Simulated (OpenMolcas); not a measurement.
# CH3Cl3Sn (SMILES [CH3][Sn]([Cl])([Cl])[Cl]): a chain of runs

Aim: the energy (HF/def2-SVP), then the excited states (CASSCF(8,8)/def2-SVP), then the vertical excitations (CASPT2(8,8)/def2-SVP) of CH3Cl3Sn. 

Program for the calculation: OpenMolcas 26.06.

## Step 1: The system as given

CH3Cl3Sn: 8 atoms, total charge 0, spin state singlet. SMILES: `[CH3][Sn]([Cl])([Cl])[Cl]`. The shape comes from GFN2-xTB, which is rough for such elements, and wasn't checked as a minimum.

Bond lengths: C1–Sn2 2.218 Å, Sn2–Cl3 2.326 Å, Sn2–Cl4 2.327 Å, Sn2–Cl5 2.327 Å, C1–H6 1.083 Å, C1–H7 1.083 Å, C1–H8 1.083 Å. Some angles: C1–Sn2–Cl3 112.5°, C1–Sn2–Cl4 112.4°, C1–Sn2–Cl5 112.4°, Cl3–Sn2–Cl4 106.4°, Cl3–Sn2–Cl5 106.4°, Cl4–Sn2–Cl5 106.3°, Sn2–C1–H6 107.5°, Sn2–C1–H7 107.4°, Sn2–C1–H8 107.6°, H6–C1–H7 111.4°.

## Step 2: The energy at HF/def2-SVP (RICD fitting, core potential) (run 1)

The input, step1.inp:

```
&GATEWAY
 COORD
 8
 angstrom
 C       -0.927320      -0.282410       0.895650
 Sn       0.631880       0.191100      -0.609250
 Cl       2.527290      -1.136720      -0.374740
 Cl      -0.119110      -0.114450      -2.790060
 Cl       1.354450       2.398940      -0.471490
 H       -1.211660      -1.317430       0.754370
 H       -0.492730      -0.122760       1.874280
 H       -1.762800       0.383740       0.721240
 BASIS
 def2-SVP
 GROUP
 NoSym
 RICD

&SEWARD

&SCF
 PRORBITALS
 0
```

Started as:

```bash
$ export MOLCAS_MEM=1860
$ pymolcas step1.inp > step1.log
```

The log of the run (excerpt; [...] marks lines left out):

```text
--- Start Module: gateway ---
[...]
--- Stop Module: gateway /rc=_RC_ALL_IS_WELL_ ---
--- Start Module: seward ---
[...]
      Basis functions          109
--- Stop Module: seward /rc=_RC_ALL_IS_WELL_ ---
[...]
--- Start Module: scf ---
[...]
       Convergence after  11 Iterations
[...]
::    Total SCF energy                              -1631.1433115850
[...]
      Total spin, S                                     0.0000000000
[...]
      Total electronic charge=   82.000000
      Total            charge=   -0.000000
[...]
      Dipole Moment (debye):
      Origin of the operator (angstrom)=    0.8035    0.2443   -0.7759
                   X= -2.6069E+00               Y= -8.1046E-01               Z=  2.5319E+00           Total=  3.7233E+00
      Quadrupole Moment (debye*angstrom):
[...]
--- Stop Module: scf /rc=_RC_ALL_IS_WELL_ ---
[...]
```

Wall time 5.1 s (1 thread of Arm Neoverse V2, shared host); peak memory 0.08 GiB.

## Step 3: The excited states at CASSCF(8,8)/def2-SVP (RICD fitting, core potential, 3 states averaged) (run 2)

The input, step2.input:

```
* CH3Cl3Sn CASSCF

&gateway
 coord
 8
 angstrom
 C       -0.927320      -0.282410       0.895650
 Sn       0.631880       0.191100      -0.609250
 Cl       2.527290      -1.136720      -0.374740
 Cl      -0.119110      -0.114450      -2.790060
 Cl       1.354450       2.398940      -0.471490
 H       -1.211660      -1.317430       0.754370
 H       -0.492730      -0.122760       1.874280
 H       -1.762800       0.383740       0.721240
 basis = def2-SVP
 group = NoSym
 ricd

&seward

&rasscf
 fileorb = $CurrDir/step1.ScfOrb
 spin = 1
 nactel = 8 0 0
 inactive = 37
 ras2 = 8
 ciroot = 3 3 1
 orblisting = Nothing
 orbappear = Compact
```

Started as:

```bash
$ export MOLCAS_MEM=1860
$ pymolcas step2.input > step2.log
```

The log of the run (excerpt; [...] marks lines left out):

```text
--- Start Module: gateway ---
[...]
--- Stop Module: gateway /rc=_RC_ALL_IS_WELL_ ---
--- Start Module: seward ---
[...]
      Basis functions          109
--- Stop Module: seward /rc=_RC_ALL_IS_WELL_ ---
[...]
--- Start Module: rasscf ---
[...]
      Number of active orbitals                  8
[...]
      Spin quantum number                      0.0
[...]
      Active orbitals                            8
[...]
      Number of CSFs                          1764
[...]
      Number of root(s) required                 3
[...]
      Convergence after 69 iterations
[...]
      printout of CI-coefficients larger than  0.05 for root  1
      energy=   -1631.173305
      conf/sym  11111111     Coeff  Weight
             1  22220000  -0.97810 0.95668
             2  222ud000  -0.05988 0.00359
            11  2u220d00   0.05844 0.00342
            24  2220u00d   0.06536 0.00427
            27  22200002   0.06824 0.00466
[...]
      Natural orbitals and occupation numbers for root  1
      sym 1:   1.990684   1.978447   1.999208   1.963724   0.039309   0.009964   0.001365   0.017299
      Natural orbitals and occupation numbers for root  2
      sym 1:   1.893303   1.978526   1.093525   1.965450   0.936724   0.094008   0.006553   0.031911
      Natural orbitals and occupation numbers for root  3
      sym 1:   1.113380   1.978238   1.898113   1.961244   0.928651   0.086677   0.005536   0.028162
      ************************************************************************************************************************
      *                                                    Final results                                                     *
[...]
::    RASSCF root number  1 Total energy:  -1631.17330511
::    RASSCF root number  2 Total energy:  -1630.91680046
::    RASSCF root number  3 Total energy:  -1630.90728319
[...]
      Total electronic charge=   82.000000
      Total            charge=   -0.000000
[...]
      Dipole Moment (debye):
      Origin of the operator (angstrom)=    0.8035    0.2443   -0.7759
                   X= -3.3312E+00               Y=  5.8284E-01               Z= -2.9980E-01           Total=  3.3951E+00
      Quadrupole Moment (debye*angstrom):
[...]
--- Stop Module: rasscf /rc=_RC_ALL_IS_WELL_ ---
[...]
```

Wall time 32 s (1 thread of Arm Neoverse V2, shared host); peak memory 0.08 GiB.

The roots found:

| excited state | energy (eV) |
| --- | --- |
| 1 | 6.980 |
| 2 | 7.239 |

## Step 4: The excited states at CASPT2(8,8)/def2-SVP (RICD fitting, core potential, ipea shift 0.25 Eh, pt2 variant MS, 3 states averaged) (run 3)

The input, step3.input:

```
* CH3Cl3Sn CASPT2

&GATEWAY
 Coord
 8
 angstrom
 C       -0.927320      -0.282410       0.895650
 Sn       0.631880       0.191100      -0.609250
 Cl       2.527290      -1.136720      -0.374740
 Cl      -0.119110      -0.114450      -2.790060
 Cl       1.354450       2.398940      -0.471490
 H       -1.211660      -1.317430       0.754370
 H       -0.492730      -0.122760       1.874280
 H       -1.762800       0.383740       0.721240
 Basis
 def2-SVP
 Group
 NoSym
 RICD

&SEWARD

&RASSCF
 FileOrb
 $CurrDir/step2.RasOrb
 Spin
 1
 Nactel
 8 0 0
 Inactive
 37
 Ras2
 8
 CIRoot
 3 3 1
 OrbListing
 Nothing
 OrbAppear
 Compact

&CASPT2
 Multistate
 all
 Imaginary
 0.2

&RASSI
 NrOfJobIphs
 1 all
 IphNames
 JOBMIX
 EJob
```

Started as:

```bash
$ export MOLCAS_MEM=1860
$ pymolcas step3.input > step3.log
```

The log of the run:

```text
--- Start Module: gateway ---

                                              &GATEWAY

                       available to each process: 1.9 GB of memory, 1 thread

++    Symmetry information:
      ---------------------

                    Character Table for C1

                             E
                    a        1  x, y, xy, Rz, z, xz, Ry, yz, Rx, I
--

++    Basis set information:
      ----------------------

      Basis set label: C.DEF2-SVP.........

      Electronic valence basis set:
      ------------------
      Associated Effective Charge   6.000000 au
      Associated Actual Charge      6.000000 au
      Nuclear Model: Point charge

      Shell  nPrim  nBasis  Cartesian Spherical Contaminant
         s       7       3        X
         p       4       2        X
         d       1       1                 X

      Basis set label: SN.DEF2-SVP....ECP.....

      Electronic valence basis set:
      ------------------
      Associated Effective Charge  22.000000 au
      Associated Actual Charge     50.000000 au
      Nuclear Model: Point charge

      Shell  nPrim  nBasis  Cartesian Spherical Contaminant
         s      10       4        X
         p       7       4        X
         d       6       2                 X

      Pseudo Potential specification:
      =======================================

      Number of Core Electrons:  28

      Potential  nTerms
           H       2
         s-H       4
         p-H       6
         d-H       6

      Effective Core Potential specification:
      =======================================

      Basis set label: CL.DEF2-SVP.........

      Electronic valence basis set:
      ------------------
      Associated Effective Charge  17.000000 au
      Associated Actual Charge     17.000000 au
      Nuclear Model: Point charge

      Shell  nPrim  nBasis  Cartesian Spherical Contaminant
         s      10       4        X
         p       7       3        X
         d       1       1                 X

      Basis set label: H.DEF2-SVP.........

      Electronic valence basis set:
      ------------------
      Associated Effective Charge   1.000000 au
      Associated Actual Charge      1.000000 au
      Nuclear Model: Point charge

      Shell  nPrim  nBasis  Cartesian Spherical Contaminant
         s       4       2        X
         p       1       1        X
--

++    Molecular structure info:
      -------------------------

                    ************************************************
                    **** Cartesian Coordinates / bohr, angstrom ****
                    ************************************************

     Center  Label                x              y              z                     x              y              z
        1      C1              -1.752381      -0.533678       1.692533             -0.927320      -0.282410       0.895650
        2      SN2              1.194080       0.361127      -1.151316              0.631880       0.191100      -0.609250
        3      CL3              4.775886      -2.148089      -0.708156              2.527290      -1.136720      -0.374740
[... 4 lines of this table left out ...]
        8      H8              -3.331209       0.725164       1.362946             -1.762800       0.383740       0.721240

                    ***************************************
                    *    InterNuclear Distances / bohr    *
                    ***************************************

               1 C1            2 SN2           3 CL3           4 CL4           5 CL5           6 H6
    1 C1       0.000000
    2 SN2      4.191633        0.000000
    3 CL3      7.140581        4.395667        0.000000
    4 CL4      7.137531        4.396723        7.040907        0.000000
    5 CL5      7.137359        4.397682        7.041812        7.036350        0.000000
    6 H6       2.045864        5.186863        7.388634        7.368432        8.843244        0.000000
    7 H7       2.045862        5.185974        7.369139        8.842571        7.385344        3.379544
    8 H8       2.045973        5.189632        8.847036        7.386663        7.367723        3.379828

               7 H7            8 H8
    7 H7       0.000000
    8 H8       3.379981        0.000000

                    *******************************************
                    *    InterNuclear Distances / angstrom    *
                    *******************************************

               1 C1            2 SN2           3 CL3           4 CL4           5 CL5           6 H6
    1 C1       0.000000
    2 SN2      2.218116        0.000000
    3 CL3      3.778633        2.326087        0.000000
    4 CL4      3.777019        2.326645        3.725888        0.000000
    5 CL5      3.776928        2.327153        3.726366        3.723476        0.000000
    6 H6       1.082624        2.744770        3.909897        3.899206        4.679643        0.000000
    7 H7       1.082623        2.744299        3.899580        4.679287        3.908156        1.788378
    8 H8       1.082683        2.746235        4.681650        3.908854        3.898831        1.788528

               7 H7            8 H8
    7 H7       0.000000
    8 H8       1.788609        0.000000

                    **************************************
                    *    Valence Bond Angles / degree    *
                    **************************************
                          Atom centers                 Phi
                      6 H6       1 C1       7 H7       111.37
                      6 H6       1 C1       8 H8       111.38
                      7 H7       1 C1       8 H8       111.39
--

[... 56 lines left out ...]
      Nuclear repulsion energy =  494.70892883
[... 68 lines left out ...]
                                         RASSCF iterations: Energy and convergence statistics
[... 19 lines left out ...]
      Note: transformation to natural orbitals
[... 3 lines left out ...]
      energy=   -1631.173306
[... 7 lines left out ...]
      printout of CI-coefficients larger than  0.05 for root  2
[... 1 line left out ...]
      conf/sym  11111111     Coeff  Weight
[... 9 lines left out ...]
      energy=   -1630.907283
[... 7 lines left out ...]
      Natural orbitals and occupation numbers for root  1
[... 5 lines left out ...]
      Natural orbitals and occupation numbers for root  3
[... 6 lines left out ...]
++    Final optimization conditions:
[... 13 lines left out ...]
      Final state energy(ies):
[... 3 lines left out ...]
::    RASSCF root number  2 Total energy:  -1630.91679905
[... 1 line left out ...]
      Von Neumann Entropy (Root   1) =  0.26465
[... 40 lines left out ...]
      Von Neumann Entropy (Root   2) =  1.43339
[... 40 lines left out ...]
      Von Neumann Entropy (Root   3) =  1.40558
[... 41 lines left out ...]
      Natural orbitals for root   1 are written to the RASORB.1 file
[... 1 line left out ...]
      Natural orbitals for root   3 are written to the RASORB.3 file
[... 1 line left out ...]
      Spin density orbitals for root   2 are written to the SPDORB.2 file
[... 54 lines left out ...]
      Imaginary shift                            0.20
[... 44 lines left out ...]
  FINAL CASPT2 RESULT:
[... 5 lines left out ...]
      Total energy:           -1631.8043100892
[... 27 lines left out ...]
 Compute H0 matrices for state    2
[... 29 lines left out ...]
      Reference energy:       -1630.9167990492
[... 5 lines left out ...]
      Reference weight:           0.80795
[... 55 lines left out ...]
  FINAL CASPT2 RESULT:
[... 5 lines left out ...]
      Total energy:           -1631.5537617366
[... 24 lines left out ...]
::    CASPT2 Root  1     Total energy:  -1631.80431009
[... 1 line left out ...]
::    CASPT2 Root  3     Total energy:  -1631.55376174
[... 17 lines left out ...]
::    MS-CASPT2 Root  2     Total energy:  -1631.56220175
[... 21 lines left out ...]
        Conf  SGUGA info        Occupation    Coefficient         Weight
[... 27 lines left out ...]
        Conf  SGUGA info        Occupation    Coefficient         Weight
[... 6 lines left out ...]
--

--- Stop Module: caspt2 /rc=_RC_ALL_IS_WELL_ ---
--- Module caspt2 spent 18 seconds ---

--- Start Module: rassi ---

                                               &RASSI

                       available to each process: 1.9 GB of memory, 1 thread

      ********************************************************************************
      *                             General data section                             *
      ********************************************************************************

   Specific data for JOBIPH file JOBMIX
   -------------------------------------

   Header from SEWARD:

   CASSCF title (first line only):
       (No title given)

  STATE IRREP:                1
  SPIN MULTIPLICITY:          1
  ACTIVE ELECTRONS:           8
  MAX RAS1 HOLES:             0
  MAX RAS3 ELECTRONS:         0
  NR OF CONFIG:            1764
 ###############################################################################
 ###    WARNING: EJOB used when HEFF is available, possible                  ###
 ###    extra interaction between states is ignored!                         ###
 ###############################################################################

   The following data are common to all the states:
   ------------------------------------------------
   (note: frozen counts as inactive, deleted as secondary)

      Nr of irreps: 1

                 Total     No./Irrep
      Irrep                  1
                             a

      INACTIVE      37      37
      ACTIVE         8       8
      SECONDARY     64      64
      BASIS        109     109

      RAS1           0       0
      RAS2           8       8
      RAS3           0       0

        MATRIX ELEMENTS WILL BE COMPUTED FOR THE FOLLOWING ONE-ELECTRON OPERATORS, UNLESS ZERO BY SYMMETRY.
   (Herm=Hermitian, Anti=Antihermitian, Sing=Singlet operator, Trip=Triplet operator)
     MLTPL  0   1 (HERMSING)     MLTPL  1   1 (HERMSING)     MLTPL  1   2 (HERMSING)
     MLTPL  1   3 (HERMSING)     MLTPL  2   1 (HERMSING)     MLTPL  2   2 (HERMSING)
     MLTPL  2   3 (HERMSING)     MLTPL  2   4 (HERMSING)     MLTPL  2   5 (HERMSING)
     MLTPL  2   6 (HERMSING)     VELOCITY   1 (ANTISING)     VELOCITY   2 (ANTISING)
     VELOCITY   3 (ANTISING)     ANGMOM     1 (ANTISING)     ANGMOM     2 (ANTISING)
     ANGMOM     3 (ANTISING)     MLTPV  2   1 (ANTISING)     MLTPV  2   2 (ANTISING)
     MLTPV  2   3 (ANTISING)     MLTPV  2   4 (ANTISING)     MLTPV  2   5 (ANTISING)
     MLTPV  2   6 (ANTISING)

       EIGENSTATES OF A SPIN-FREE HAMILTONIAN WILL BE COMPUTED BASED ON:

  a Hamiltonian matrix assumed to be diagonal with energies read from the wavefunction file(s).

  Nr of states:                    3

   State:        1   2   3
  JobIph:        1   1   1
 Root nr:        1   2   3

  HAMILTONIAN MATRIX FOR THE ORIGINAL STATES:

  Diagonal, with energies
  -1631.80432639  -1631.56220175  -1631.55370303

      OVERLAP MATRIX FOR THE ORIGINAL STATES:

  Diagonal, with elements
      1.00000000      1.00000000      1.00000000

::    RASSI State    1     Total energy:   -1631.80432639023002
::    RASSI State    2     Total energy:   -1631.56220174538930
::    RASSI State    3     Total energy:   -1631.55370303228028

      ****************************************************************************************************
      *                                         Spin-free section                                        *
      *                 Note: index according to input order, order according to energy.                 *
      ****************************************************************************************************

  SPIN-FREE ENERGIES:
  (Shifted by EMIN (a.u.) =      -1631.8043263902)

 SF State       Relative EMIN(au)   Rel lowest level(eV)    D:o, cm**(-1)

     1             0.0000000000        0.0000000000              0.0000
     2             0.2421246448        6.5885472304          53140.2172
     3             0.2506233579        6.8198089954          55005.4691

++ Dipole transition strengths (spin-free states):
   -----------------------------------------------
     for osc. strength at least  1.00000000E-05

      From   To        Osc. strength     Einstein coefficients Ax, Ay, Az (sec-1)    Total A (sec-1)
     -----------------------------------------------------------------------------------------------
         1    2       2.00857866E-02  2.55867577E+06  1.00478105E+07  2.52271183E+07  3.78336046E+07
         1    3       5.26333955E-02  2.91767274E+07  1.97087363E+07  5.73367530E+07  1.06222217E+08
         2    3       1.88393169E-02  5.74339409E+03  2.42340394E+04  1.37427900E+04  4.37202235E+04
     -----------------------------------------------------------------------------------------------
--

++ Velocity transition strengths (spin-free states):
   -------------------------------------------------
     for osc. strength at least  1.00000000E-05

      From   To        Osc. strength     Einstein coefficients Ax, Ay, Az (sec-1)    Total A (sec-1)
     -----------------------------------------------------------------------------------------------
         1    2       2.43643283E-02  4.04585000E+05  4.24352079E+06  4.12445636E+07  4.58926694E+07
         1    3       4.68208939E-02  2.22367872E+07  1.32423496E+07  5.90125656E+07  9.44917024E+07
         2    3       1.62457598E-02  3.14696980E+03  1.25201494E+04  2.20342609E+04  3.77013802E+04
     -----------------------------------------------------------------------------------------------
--

++ Length and velocity gauge comparison (spin-free states):
   --------------------------------------------------------

 --------------------------------------------------
 A comparison between the dipole oscillator strengths in
 length and velocity gauge will be performed

     All dipole oscillator differences above the tolerance of   1.00000000E-01  will be printed

 Due to basis set deficiency these oscillator may be problematic

 The tolerance is defined as ABS(1-O_l/O_v)
 O_l : dipole oscillator strength in length gauge
 O_p : dipole oscillator strength in velocity gauge
 --------------------------------------------------

  Problematic transitions have been found

      From   To       Difference (%) Osc. st. (len.) Osc. st. (vel.)
     ---------------------------------------------------------------
         1    2            17.560680  2.00857866E-02  2.43643283E-02
         1    3            12.414333  5.26333955E-02  4.68208939E-02
         2    3            15.964517  1.88393169E-02  1.62457598E-02
     ---------------------------------------------------------------

 Number of problematic transitions =                     3

--

 Electric-dipole - electric-octupole not included
 Electric-dipole - magnetic-quadrupole not included

      ****************************************************************************************************
      *                                    Special properties section                                    *
      ****************************************************************************************************

--- Stop Module: rassi /rc=_RC_ALL_IS_WELL_ ---

.##################.
.# Happy landing! #.
.##################.

    Timing: Wall=25.02 User=22.78 System=2.21
```

Run time: 26 s. Hardware: 1 thread of Arm Neoverse V2, shared host; peak memory 0.11 GiB.

The roots found:

| excited state | energy (eV) | strength |
| --- | --- | --- |
| 1 | 6.589 | 0.0201 |
| 2 | 6.820 | 0.0526 |

[end of part 1 of 2]
